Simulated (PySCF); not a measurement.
# UPBE/def2-TZVPP run of CaF (SMILES [F][Ca])

What is the vertical ionisation energy of CaF at UPBE/def2-TZVPP? The job is set up through a Python script.

The calculation is run with PySCF 2.14.0.

8 further runs of the same task are left out: 1 that didn't finish, 7 set aside as unsound or not needed.

### Step 1. The structure to begin with

CaF: 2 atoms, total charge 0, spin state doublet. SMILES: `[F][Ca]`. The coordinates come from a PBE0-D4/def2-TZVP relaxation.

Bond lengths: F1–Ca2 1.950 Å.

### Step 2. A single-point energy at UPBE/def2-TZVPP

job.py reads:

```python
from pyscf import gto, dft

system = gto.Mole()
system.atom = '''
F    0.000000   0.000000  -0.048360
Ca   0.000000   0.000000   1.901310
'''
system.verbose = 3
system.spin = 1
system.basis = 'def2-tzvpp'
system.max_memory = 1860
system.build()

myscf = dft.UKS(system)
myscf.xc = 'pbe'
myscf.grids.level = 5
myscf.conv_tol = 1e-10
myscf.kernel()
if not myscf.converged:
    myscf = myscf.newton().run(myscf.mo_coeff, myscf.mo_occ)

e_final = myscf.e_tot
print('Final energy', e_final)
```

Command:

```console
$ OMP_NUM_THREADS=1 python job.py
```

The log of the run:

```text
converged SCF energy = -777.215217122108  <S^2> = 0.75019753  2S+1 = 2.0001975
Final energy -777.2152171221077
```

Run time: 7.8 s. Hardware: 1 thread of Arm Neoverse V1, shared host; peak memory 0.33 GiB.

### Step 3. The singlet cation

mol.xyz reads:

```xyz
2

F      0.000000     0.000000    -0.048360
Ca     0.000000     0.000000     1.901310
```

run.py reads:

```python
from pyscf import gto, dft

mol = gto.M(
    atom='mol.xyz',
    verbose=3,
    charge=1,
    max_memory=1860,
    basis='def2-tzvpp',
)

ks = dft.RKS(mol)
ks.xc = 'pbe'
ks.conv_tol = 1e-10
ks.grids.level = 5
ks.kernel()
if not ks.converged:
    ks = ks.newton().run(ks.mo_coeff, ks.mo_occ)

energy = ks.e_tot
print('E(%s) = %.9f' % ('PBE', energy))
```

Command:

```console
$ OMP_NUM_THREADS=1 python run.py
```

The log of the run:

```text
converged SCF energy = -776.9998977053
E(PBE) = -776.999897705
```

Run time: 4.5 s. Hardware: 1 thread of Arm Neoverse V1, shared host; peak memory 0.31 GiB.

### Step 4. What came out

Level: UPBE/def2-TZVPP.

| quantity | value |
| --- | --- |
| doublet CaF: total energy | -777.21522 Eh |
| doublet CaF: dipole moment | 2.85 D |
| doublet CaF: HOMO energy (highest over α and β) | -3.58 eV |
| doublet CaF: LUMO energy (lowest over α and β) | -2.55 eV |
| doublet CaF: ⟨S²⟩ | 0.750 |
| singlet cation: total energy | -776.99990 Eh |
| singlet cation: HOMO energy | -13.02 eV |
| singlet cation: LUMO energy | -8.01 eV |
| singlet cation: HOMO–LUMO gap | 5.01 eV |
| vertical ionisation energy (to the singlet cation) | 5.859 eV |

In words: Removing an electron at fixed nuclei costs 5.86 eV (135 kcal/mol). 
